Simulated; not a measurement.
A first try at vertical spin-state energies of C₄H₆Si, SMILES C=C1C=C[SiH2]1, using the DFT code, driven from Python.

`spin_c4h6si.py`
```python
# -*- coding: utf-8 -*-
"""Gap between spin states of C4H6Si at one geometry."""

import dft as az

BASIS = "def2-SVP"
FUNCTIONAL = "PBE0"
CHARGE = 0.5

GEOMETRY = """
C     1.79230    0.19180    0.72650
C     0.49320    0.05180    0.26720
C    -0.77550   -0.28740    0.95600
C    -1.53350   -0.30000   -0.08070
Si   -0.36430    0.11100   -1.39580
H     1.97010    0.14750    1.76920
H     2.57760    0.49400    0.04000
H    -0.87030   -0.45550    2.02810
H    -2.66920   -0.49650   -0.08370
H    -0.02770   -0.99370   -2.27720
H    -0.52720    1.48000   -1.92880
"""

mol = az.Crystal.molecule()
for line in GEOMETRY.strip().splitlines():
    symbol, *xyz = line.split()
    mol = mol.atom(symbol, [float(v) for v in xyz])

model = mol.calculation()
model = model.basis(gaussian=BASIS)
model = model.functional(FUNCTIONAL)
model = model.charge(CHARGE)
found = {}
for unpaired in [0, 2]:
    report = model.spin("collinear", total=unpaired).run().report
    s = unpaired / 2
    found[unpaired] = report["free_energy_ev"]
    print(f"2S+1 = {unpaired + 1}: E = {found[unpaired]:.5f} eV, <S^2> = {abs(report['mean_field']['state']['spin_squared']):.3f} (pure state {s * (s + 1):.2f})")
lowest = min(found, key=found.get)
for unpaired, e in found.items():
    print(f"multiplicity {unpaired + 1}: {23.060548 * (e - found[lowest]):.1f} kcal/mol above the lowest")
```

```console
$ python spin_c4h6si.py
Traceback (most recent call last):
  File "spin_c4h6si.py", line 35, in <module>
    report = model.spin("collinear", total=unpaired).run().report
             ~~~~~~~~~~~~~~~~~~~~~~~~~~~~~~~~~~~~~~~~~~~^^
  ...
dft.RefusalError: invalid value for `total_charge`: a molecule in open space takes a whole number
```
(Library frames cut from the traceback.)

Why does it end like this?

The fault: a molecule's charge must be whole. Mended:

```diff
--- before
+++ after
@@ -7,3 +7,2 @@
 FUNCTIONAL = "PBE0"
-CHARGE = 0.5
 
@@ -31,3 +30,2 @@
 model = model.functional(FUNCTIONAL)
-model = model.charge(CHARGE)
 found = {}
```

The mended script runs so:

```console
$ python spin_c4h6si.py
2S+1 = 1: E = -12106.57042 eV, <S^2> = 0.000 (pure state 0.00)
2S+1 = 3: E = -12103.36098 eV, <S^2> = 2.019 (pure state 2.00)
multiplicity 1: 0.0 kcal/mol above the lowest
multiplicity 3: 74.0 kcal/mol above the lowest
```

Caveats:
- Total energies depend on the basis set; only differences at equal settings carry meaning.
- The geometry is a force-field or estimated start, not a minimum of this method, and the basis set is short of its limit. All parts are taken at fixed geometry, without zero-point energy.
- Wall time of the script: 14 s on 1 thread of Arm Neoverse V2, on a shared host, peak memory 0.34 GiB.
